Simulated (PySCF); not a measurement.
# CH₅ClF₂Si₂: core binding energies at several levels of theory, part 2 of 4

PySCF 2.14.0. Atoms count from 0. The steps go on from the part before.

## Step 5: Core-electron binding energies: PBE0, X2C

Job settings and geometry (Å):

```
{"job": {"kind": "xps", "xc": "PBE0"}, "charge": 0, "multiplicity": 1}
F      0.252012    -1.790957     0.634491
C      0.063514    -0.703966    -0.194390
F      0.037669    -1.177729    -1.481750
Si    -1.657786     0.070315     0.196473
Si     1.629906     0.381268     0.023183
Cl     1.334832     2.126137    -1.039624
H     -1.601501     0.652984     1.568308
H     -2.665155    -1.024542     0.129246
H     -1.951818     1.130054    -0.806558
H      2.803486    -0.352223    -0.517345
H      1.792077     0.714417     1.462980
```

Level: delta-SCF UKS PBE0, pcX-2 on the ionised atom, pcseg-1 elsewhere, spin-free X2C.

Log:

```text
ground state, core basis on atom 0 (F), 152 functions
  cycle   1  E = -1281.80861145  |g| = 6.46e-01
  cycle   2  E = -1281.71226380  |g| = 1.01e+00
  cycle   3  E = -1281.88537066  |g| = 4.89e-02
  cycle   4  E = -1281.88576067  |g| = 2.56e-02
  cycle   5  E = -1281.88593060  |g| = 6.35e-03
  cycle   6  E = -1281.88593978  |g| = 2.83e-03
  cycle   7  E = -1281.88594103  |g| = 2.30e-04
  E(ground) = -1281.88620113 Eh
hole in F 1s of atom 0
  cycle   1  E = -1255.53533938  |g| = 2.60e+00
  cycle   2  E = -1255.47352219  |g| = 2.12e+00
  cycle   3  E = -1256.38592272  |g| = 4.20e-01
  cycle   4  E = -1256.40774258  |g| = 3.44e-01
  cycle   5  E = -1256.45160012  |g| = 3.76e-02
  cycle   6  E = -1256.45205435  |g| = 1.42e-02
  cycle   7  E = -1256.45215454  |g| = 2.79e-03
  cycle   8  E = -1256.45215832  |g| = 6.60e-04
  cycle   9  E = -1256.45215899  |g| = 1.76e-04
  E(ion) = -1256.45236102 Eh   <S^2> = 0.7559   hole on atom = 1.000   binding energy = 692.090 eV
ground state, core basis on atom 1 (C), 152 functions
  cycle   1  E = -1281.84356181  |g| = 9.41e-02
  cycle   2  E = -1281.84228705  |g| = 1.15e-01
  cycle   3  E = -1281.84445096  |g| = 1.61e-02
  cycle   4  E = -1281.84449499  |g| = 2.36e-03
  cycle   5  E = -1281.84449336  |g| = 5.52e-04
  cycle   6  E = -1281.84449307  |g| = 6.45e-05
  E(ground) = -1281.84484243 Eh
hole in C 1s of atom 1
  cycle   1  E = -1270.46929905  |g| = 1.51e+00
  cycle   2  E = -1266.31209946  |g| = 3.01e+00
  cycle   3  E = -1270.83895295  |g| = 5.94e-01
  cycle   4  E = -1270.99460584  |g| = 3.59e-01
  cycle   5  E = -1271.03570899  |g| = 1.20e-01
  cycle   6  E = -1271.04020468  |g| = 3.42e-02
  cycle   7  E = -1271.04064987  |g| = 1.10e-02
  cycle   8  E = -1271.04069523  |g| = 4.56e-03
  cycle   9  E = -1271.04070831  |g| = 1.60e-03
  cycle  10  E = -1271.04071164  |g| = 8.07e-04
  cycle  11  E = -1271.04071151  |g| = 1.68e-04
  E(ion) = -1271.04099479 Eh   <S^2> = 0.7674   hole on atom = 1.000   binding energy = 293.988 eV
ground state, core basis on atom 3 (Si), 163 functions
  cycle   1  E = -1281.90036795  |g| = 2.09e-01
  cycle   2  E = -1281.90033607  |g| = 4.02e-02
  cycle   3  E = -1281.90024968  |g| = 4.18e-02
  cycle   4  E = -1281.90062825  |g| = 6.87e-03
  cycle   5  E = -1281.90063557  |g| = 1.20e-03
  cycle   6  E = -1281.90063473  |g| = 1.11e-04
  E(ground) = -1281.90094185 Eh
hole in Si 1s of atom 3
  cycle   1  E = -1213.02688985  |g| = 4.38e+00
  cycle   2  E = -1213.51529694  |g| = 1.85e+00
  cycle   3  E = -1213.99121440  |g| = 4.94e-01
  cycle   4  E = -1214.08452840  |g| = 2.26e-01
  cycle   5  E = -1214.10236215  |g| = 6.56e-02
  cycle   6  E = -1214.10395721  |g| = 1.09e-02
  cycle   7  E = -1214.10400632  |g| = 4.56e-03
  cycle   8  E = -1214.10401774  |g| = 5.54e-04
  cycle   9  E = -1214.10401851  |g| = 2.50e-04
  E(ion) = -1214.10434273 Eh   <S^2> = 0.7520   hole on atom = 1.000   binding energy = 1844.839 eV
hole in Si 2p of atom 3
  cycle   1  E = -1277.63571340  |g| = 1.22e+00
  cycle   2  E = -1277.71739340  |g| = 8.83e-01
  cycle   3  E = -1277.94919327  |g| = 1.70e-01
  cycle   4  E = -1277.95930319  |g| = 8.54e-02
  cycle   5  E = -1277.96142572  |g| = 2.15e-02
  cycle   6  E = -1277.96163834  |g| = 5.23e-03
  cycle   7  E = -1277.96165298  |g| = 1.05e-03
  cycle   8  E = -1277.96165369  |g| = 4.54e-04
  E(ion) = -1277.96197330 Eh   <S^2> = 0.7536   hole on atom = 1.002   binding energy = 107.185 eV
  2p3/2 = 106.967 eV   2p1/2 = 107.583 eV
ground state, core basis on atom 4 (Si), 163 functions
  cycle   1  E = -1281.90425529  |g| = 2.09e-01
  cycle   2  E = -1281.90432196  |g| = 2.95e-02
  cycle   3  E = -1281.90433635  |g| = 2.35e-02
  cycle   4  E = -1281.90445562  |g| = 4.02e-03
  cycle   5  E = -1281.90445930  |g| = 8.70e-04
  cycle   6  E = -1281.90445808  |g| = 9.92e-05
  E(ground) = -1281.90454663 Eh
hole in Si 1s of atom 4
  cycle   1  E = -1212.99236146  |g| = 4.39e+00
  cycle   2  E = -1213.23501943  |g| = 2.00e+00
  cycle   3  E = -1213.75967797  |g| = 7.41e-01
  cycle   4  E = -1214.03419706  |g| = 2.75e-01
  cycle   5  E = -1214.07079401  |g| = 8.05e-02
  cycle   6  E = -1214.07302446  |g| = 2.43e-02
  cycle   7  E = -1214.07326479  |g| = 4.72e-03
  cycle   8  E = -1214.07327735  |g| = 1.24e-03
  cycle   9  E = -1214.07327908  |g| = 4.33e-04
  E(ion) = -1214.07337117 Eh   <S^2> = 0.7520   hole on atom = 1.000   binding energy = 1845.780 eV
hole in Si 2p of atom 4
  cycle   1  E = -1277.60326899  |g| = 1.22e+00
  cycle   2  E = -1277.52039400  |g| = 1.06e+00
  cycle   3  E = -1277.88600079  |g| = 2.88e-01
  cycle   4  E = -1277.93140285  |g| = 7.56e-02
  cycle   5  E = -1277.93332846  |g| = 3.83e-02
  cycle   6  E = -1277.93391703  |g| = 5.69e-03
  cycle   7  E = -1277.93393388  |g| = 1.16e-03
  cycle   8  E = -1277.93393447  |g| = 6.26e-04
  cycle   9  E = -1277.93393569  |g| = 2.94e-04
  E(ion) = -1277.93397285 Eh   <S^2> = 0.7532   hole on atom = 1.002   binding energy = 108.045 eV
  2p3/2 = 107.780 eV   2p1/2 = 108.400 eV
ground state, core basis on atom 5 (Cl), 163 functions
  cycle   1  E = -1282.02136459  |g| = 3.24e-01
  cycle   2  E = -1282.02149730  |g| = 3.14e-02
  cycle   3  E = -1282.02152629  |g| = 1.95e-02
  cycle   4  E = -1282.02160356  |g| = 4.03e-03
  cycle   5  E = -1282.02160421  |g| = 1.12e-03
  cycle   6  E = -1282.02160612  |g| = 1.61e-04
  E(ground) = -1282.02167328 Eh
hole in Cl 1s of atom 5
  cycle   1  E = -1176.92379582  |g| = 5.51e+00
  cycle   2  E = -1177.64289654  |g| = 1.96e+00
  cycle   3  E = -1178.07957291  |g| = 5.03e-01
  cycle   4  E = -1178.15600056  |g| = 2.02e-01
  cycle   5  E = -1178.17017836  |g| = 7.81e-02
  cycle   6  E = -1178.17214649  |g| = 1.22e-02
  cycle   7  E = -1178.17220319  |g| = 4.08e-03
  cycle   8  E = -1178.17220906  |g| = 6.00e-04
  cycle   9  E = -1178.17220989  |g| = 1.25e-04
  E(ion) = -1178.17231702 Eh   <S^2> = 0.7512   hole on atom = 1.000   binding energy = 2825.885 eV
hole in Cl 2p of atom 5
  cycle   1  E = -1273.97478739  |g| = 1.66e+00
  cycle   2  E = -1274.15583448  |g| = 1.07e+00
  cycle   3  E = -1274.42684755  |g| = 1.48e-01
  cycle   4  E = -1274.43221442  |g| = 1.13e-01
  cycle   5  E = -1274.43667728  |g| = 2.32e-02
  cycle   6  E = -1274.43687188  |g| = 6.27e-03
  cycle   7  E = -1274.43688686  |g| = 7.39e-04
  cycle   8  E = -1274.43688868  |g| = 2.62e-04
  E(ion) = -1274.43692391 Eh   <S^2> = 0.7523   hole on atom = 1.001   binding energy = 206.392 eV
  2p3/2 = 205.750 eV   2p1/2 = 207.396 eV
```

It took 66 s on 1 thread of Arm Neoverse V2, shared host; peak memory 0.71 GiB.

The holes in one table. −ε is the ground-state orbital energy:

```tsv
hole	stands for	environment	ΔSCF (eV; 2p as the shell's mean)	−ε (eV)	⟨S²⟩
F1s on F0	F0, F2	fluorine of a CF2 group	692.09	675.3	0.756
C1s on C1	C1	fully substituted sp3 carbon bonded to 2 F and 2 Si	293.99	282.6	0.767
Si1s on Si3	Si3	silicon bonded to C, 3 H	1844.84	1807.1	0.752
Si2p on Si3	Si3	silicon bonded to C, 3 H	107.17	100.1	0.754
Si1s on Si4	Si4	silicon bonded to C, Cl, 2 H	1845.78	1808.2	0.752
Si2p on Si4	Si4	silicon bonded to C, Cl, 2 H	107.99	101.0	0.753
Cl1s on Cl5	Cl5	chlorine bonded to Si	2825.88	2777.4	0.751
Cl2p on Cl5	Cl5	chlorine bonded to Si	206.30	197.8	0.752
```

Each hole run stands for the others of its class of like atoms.

With the spin-orbit splitting: Si3 2p3/2 106.97, 2p1/2 107.58 eV; Si4 2p3/2 107.78, 2p1/2 108.40 eV; Cl5 2p3/2 205.75, 2p1/2 207.40 eV. The table gives each 2p level as the mean over the whole 2p shell (two parts 2p3/2, one part 2p1/2), which differs a little from the single hole in the log.

## Step 6: Core-electron binding energies: PBE, X2C

Same as in step 5 but for these lines:

```diff
@@ -1,2 +1,2 @@
-{"job": {"kind": "xps", "xc": "PBE0"}, "charge": 0, "multiplicity": 1}
+{"job": {"kind": "xps", "xc": "PBE"}, "charge": 0, "multiplicity": 1}
 F      0.252012    -1.790957     0.634491
```

Level: delta-SCF UKS PBE, pcX-2 on the ionised atom, pcseg-1 elsewhere, spin-free X2C.

Log:

```text
ground state, core basis on atom 0 (F), 152 functions
  cycle   1  E = -1281.73296118  |g| = 6.22e-01
  cycle   2  E = -1281.52989569  |g| = 1.27e+00
  cycle   3  E = -1281.79894621  |g| = 9.47e-02
  cycle   4  E = -1281.80042926  |g| = 4.99e-02
  cycle   5  E = -1281.80099923  |g| = 1.49e-02
  cycle   6  E = -1281.80103373  |g| = 6.33e-03
  cycle   7  E = -1281.80103994  |g| = 7.38e-04
  cycle   8  E = -1281.80103915  |g| = 2.01e-04
  E(ground) = -1281.80137695 Eh
hole in F 1s of atom 0
  cycle   1  E = -1255.45626239  |g| = 2.62e+00
  cycle   2  E = -1253.14658920  |g| = 2.86e+00
  cycle   3  E = -1255.30773258  |g| = 1.27e+00
  cycle   4  E = -1256.31004189  |g| = 4.19e-01
  cycle   5  E = -1256.35240641  |g| = 2.59e-01
  cycle   6  E = -1256.37391602  |g| = 1.05e-01
  cycle   7  E = -1256.37774415  |g| = 1.99e-02
  cycle   8  E = -1256.37795533  |g| = 4.15e-03
  cycle   9  E = -1256.37796698  |g| = 1.45e-03
  cycle  10  E = -1256.37796726  |g| = 2.70e-04
  E(ion) = -1256.37822901 Eh   <S^2> = 0.7547   hole on atom = 1.000   binding energy = 691.799 eV
ground state, core basis on atom 1 (C), 152 functions
  cycle   1  E = -1281.75772876  |g| = 1.03e-01
  cycle   2  E = -1281.75449916  |g| = 1.55e-01
  cycle   3  E = -1281.75849107  |g| = 3.17e-02
  cycle   4  E = -1281.75866042  |g| = 7.51e-03
  cycle   5  E = -1281.75866817  |g| = 1.23e-03
  cycle   6  E = -1281.75866907  |g| = 2.18e-04
  E(ground) = -1281.75910991 Eh
hole in C 1s of atom 1
  cycle   1  E = -1270.40253362  |g| = 1.53e+00
  cycle   2  E = -1261.63552539  |g| = 3.71e+00
  cycle   3  E = -1270.04563791  |g| = 1.37e+00
  cycle   4  E = -1270.81634467  |g| = 6.57e-01
  cycle   5  E = -1270.92868792  |g| = 3.42e-01
  cycle   6  E = -1270.96782625  |g| = 1.48e-01
  cycle   7  E = -1270.97577447  |g| = 4.16e-02
  cycle   8  E = -1270.97633285  |g| = 1.39e-02
  cycle   9  E = -1270.97645504  |g| = 3.03e-03
  cycle  10  E = -1270.97646254  |g| = 5.34e-04
  cycle  11  E = -1270.97646153  |g| = 1.38e-04
  E(ion) = -1270.97681068 Eh   <S^2> = 0.7637   hole on atom = 1.000   binding energy = 293.401 eV
ground state, core basis on atom 3 (Si), 163 functions
  cycle   1  E = -1281.81674399  |g| = 2.68e-01
  cycle   2  E = -1281.81634017  |g| = 6.55e-02
  cycle   3  E = -1281.81525294  |g| = 9.13e-02
  cycle   4  E = -1281.81707060  |g| = 1.64e-02
  cycle   5  E = -1281.81711264  |g| = 3.56e-03
  cycle   6  E = -1281.81711654  |g| = 5.06e-04
  cycle   7  E = -1281.81711499  |g| = 1.12e-04
  E(ground) = -1281.81753064 Eh
hole in Si 1s of atom 3
  cycle   1  E = -1212.97820858  |g| = 4.42e+00
  cycle   2  E = -1212.46704614  |g| = 2.49e+00
  cycle   3  E = -1213.39734600  |g| = 1.05e+00
  cycle   4  E = -1213.97072232  |g| = 5.01e-01
  cycle   5  E = -1214.03205056  |g| = 2.82e-01
  cycle   6  E = -1214.06443112  |g| = 3.23e-02
  cycle   7  E = -1214.06473883  |g| = 2.17e-02
  cycle   8  E = -1214.06497915  |g| = 4.02e-03
  cycle   9  E = -1214.06498447  |g| = 1.66e-03
  cycle  10  E = -1214.06498878  |g| = 6.94e-04
  cycle  11  E = -1214.06498934  |g| = 2.26e-04
  E(ion) = -1214.06541857 Eh   <S^2> = 0.7516   hole on atom = 1.000   binding energy = 1843.629 eV
hole in Si 2p of atom 3
  cycle   1  E = -1277.56292205  |g| = 1.23e+00
  cycle   2  E = -1277.16131529  |g| = 1.33e+00
  cycle   3  E = -1277.81414035  |g| = 3.90e-01
  cycle   4  E = -1277.88120087  |g| = 1.85e-01
  cycle   5  E = -1277.88936794  |g| = 7.85e-02
  cycle   6  E = -1277.89229638  |g| = 1.87e-02
  cycle   7  E = -1277.89248036  |g| = 3.87e-03
  cycle   8  E = -1277.89248821  |g| = 1.36e-03
  cycle   9  E = -1277.89248893  |g| = 5.53e-04
  cycle  10  E = -1277.89249027  |g| = 2.24e-04
  E(ion) = -1277.89291442 Eh   <S^2> = 0.7523   hole on atom = 1.002   binding energy = 106.794 eV
  2p3/2 = 106.572 eV   2p1/2 = 107.194 eV
ground state, core basis on atom 4 (Si), 163 functions
  cycle   1  E = -1281.82035981  |g| = 2.68e-01
  cycle   2  E = -1281.82025621  |g| = 5.10e-02
  cycle   3  E = -1281.82000893  |g| = 5.37e-02
  cycle   4  E = -1281.82067565  |g| = 1.23e-02
  cycle   5  E = -1281.82070574  |g| = 3.07e-03
  cycle   6  E = -1281.82070923  |g| = 5.26e-04
  cycle   7  E = -1281.82071211  |g| = 1.14e-04
  E(ground) = -1281.82080817 Eh
hole in Si 1s of atom 4
  cycle   1  E = -1212.94588628  |g| = 4.42e+00
  cycle   2  E = -1210.85521754  |g| = 2.87e+00
  cycle   3  E = -1205.23371672  |g| = 2.61e+00
  cycle   4  E = -1213.89183680  |g| = 4.56e-01
  cycle   5  E = -1213.93514599  |g| = 4.11e-01
  cycle   6  E = -1214.02891943  |g| = 1.10e-01
  cycle   7  E = -1214.03612392  |g| = 3.49e-02
  cycle   8  E = -1214.03660204  |g| = 1.54e-02
  cycle   9  E = -1214.03669431  |g| = 5.07e-03
  cycle  10  E = -1214.03670188  |g| = 1.56e-03
  cycle  11  E = -1214.03670380  |g| = 4.02e-04
  E(ion) = -1214.03681794 Eh   <S^2> = 0.7515   hole on atom = 1.000   binding energy = 1844.496 eV
hole in Si 2p of atom 4
  cycle   1  E = -1277.53218621  |g| = 1.23e+00
  cycle   2  E = -1276.68400962  |g| = 1.63e+00
  cycle   3  E = -1277.72309005  |g| = 4.81e-01
  cycle   4  E = -1277.84740273  |g| = 2.06e-01
  cycle   5  E = -1277.86089798  |g| = 1.08e-01
  cycle   6  E = -1277.86617967  |g| = 2.72e-02
  cycle   7  E = -1277.86656300  |g| = 6.26e-03
  cycle   8  E = -1277.86657574  |g| = 3.55e-03
  cycle   9  E = -1277.86657879  |g| = 1.15e-03
  cycle  10  E = -1277.86657919  |g| = 2.90e-04
  E(ion) = -1277.86662398 Eh   <S^2> = 0.7520   hole on atom = 1.002   binding energy = 107.599 eV
  2p3/2 = 107.320 eV   2p1/2 = 107.948 eV
ground state, core basis on atom 5 (Cl), 163 functions
  cycle   1  E = -1281.93829410  |g| = 4.13e-01
  cycle   2  E = -1281.93831809  |g| = 5.23e-02
  cycle   3  E = -1281.93815486  |g| = 4.82e-02
  cycle   4  E = -1281.93870298  |g| = 1.14e-02
  cycle   5  E = -1281.93872680  |g| = 4.46e-03
  cycle   6  E = -1281.93872934  |g| = 8.26e-04
  cycle   7  E = -1281.93873052  |g| = 1.51e-04
  E(ground) = -1281.93884688 Eh
hole in Cl 1s of atom 5
  cycle   1  E = -1176.88690763  |g| = 5.56e+00
  cycle   2  E = -1176.32241908  |g| = 2.63e+00
  cycle   3  E = -1169.31235541  |g| = 3.41e+00
  cycle   4  E = -1178.06284803  |g| = 4.24e-01
  cycle   5  E = -1177.98968244  |g| = 6.22e-01
  cycle   6  E = -1178.14100271  |g| = 1.04e-01
  cycle   7  E = -1178.14478985  |g| = 3.42e-02
  cycle   8  E = -1178.14515152  |g| = 1.88e-02
  cycle   9  E = -1178.14526149  |g| = 5.04e-03
  cycle  10  E = -1178.14527191  |g| = 8.93e-04
  cycle  11  E = -1178.14527283  |g| = 2.11e-04
  E(ion) = -1178.14544087 Eh   <S^2> = 0.7509   hole on atom = 1.000   binding energy = 2824.362 eV
hole in Cl 2p of atom 5
  cycle   1  E = -1273.90543225  |g| = 1.67e+00
  cycle   2  E = -1273.08344752  |g| = 1.72e+00
  cycle   3  E = -1274.12471336  |g| = 6.86e-01
  cycle   4  E = -1274.35594412  |g| = 1.99e-01
  cycle   5  E = -1274.36400756  |g| = 1.39e-01
  cycle   6  E = -1274.37027684  |g| = 5.55e-02
  cycle   7  E = -1274.37148943  |g| = 6.97e-03
  cycle   8  E = -1274.37151303  |g| = 2.78e-03
  cycle   9  E = -1274.37151604  |g| = 1.32e-03
  cycle  10  E = -1274.37151548  |g| = 3.16e-04
  E(ion) = -1274.37158801 Eh   <S^2> = 0.7514   hole on atom = 1.001   binding energy = 205.916 eV
  2p3/2 = 205.247 eV   2p1/2 = 206.907 eV
```

It took 30 s on 1 thread of Arm Neoverse V2, shared host; peak memory 0.62 GiB.

The holes in one table. −ε is the ground-state orbital energy:

```tsv
hole	stands for	environment	ΔSCF (eV; 2p as the shell's mean)	−ε (eV)	⟨S²⟩
F1s on F0	F0, F2	fluorine of a CF2 group	691.80	661.2	0.755
C1s on C1	C1	fully substituted sp3 carbon bonded to 2 F and 2 Si	293.40	273.2	0.764
Si1s on Si3	Si3	silicon bonded to C, 3 H	1843.63	1783.9	0.752
Si2p on Si3	Si3	silicon bonded to C, 3 H	106.78	94.5	0.752
Si1s on Si4	Si4	silicon bonded to C, Cl, 2 H	1844.50	1784.9	0.752
Si2p on Si4	Si4	silicon bonded to C, Cl, 2 H	107.53	95.4	0.752
Cl1s on Cl5	Cl5	chlorine bonded to Si	2824.36	2748.7	0.751
Cl2p on Cl5	Cl5	chlorine bonded to Si	205.80	190.4	0.751
```

Each hole run stands for the others of its class of like atoms.

With the spin-orbit splitting: Si3 2p3/2 106.57, 2p1/2 107.19 eV; Si4 2p3/2 107.32, 2p1/2 107.95 eV; Cl5 2p3/2 205.25, 2p1/2 206.91 eV. The table gives each 2p level as the mean over the whole 2p shell (two parts 2p3/2, one part 2p1/2), which differs a little from the single hole in the log.

(Continued in part 3 of 4.)
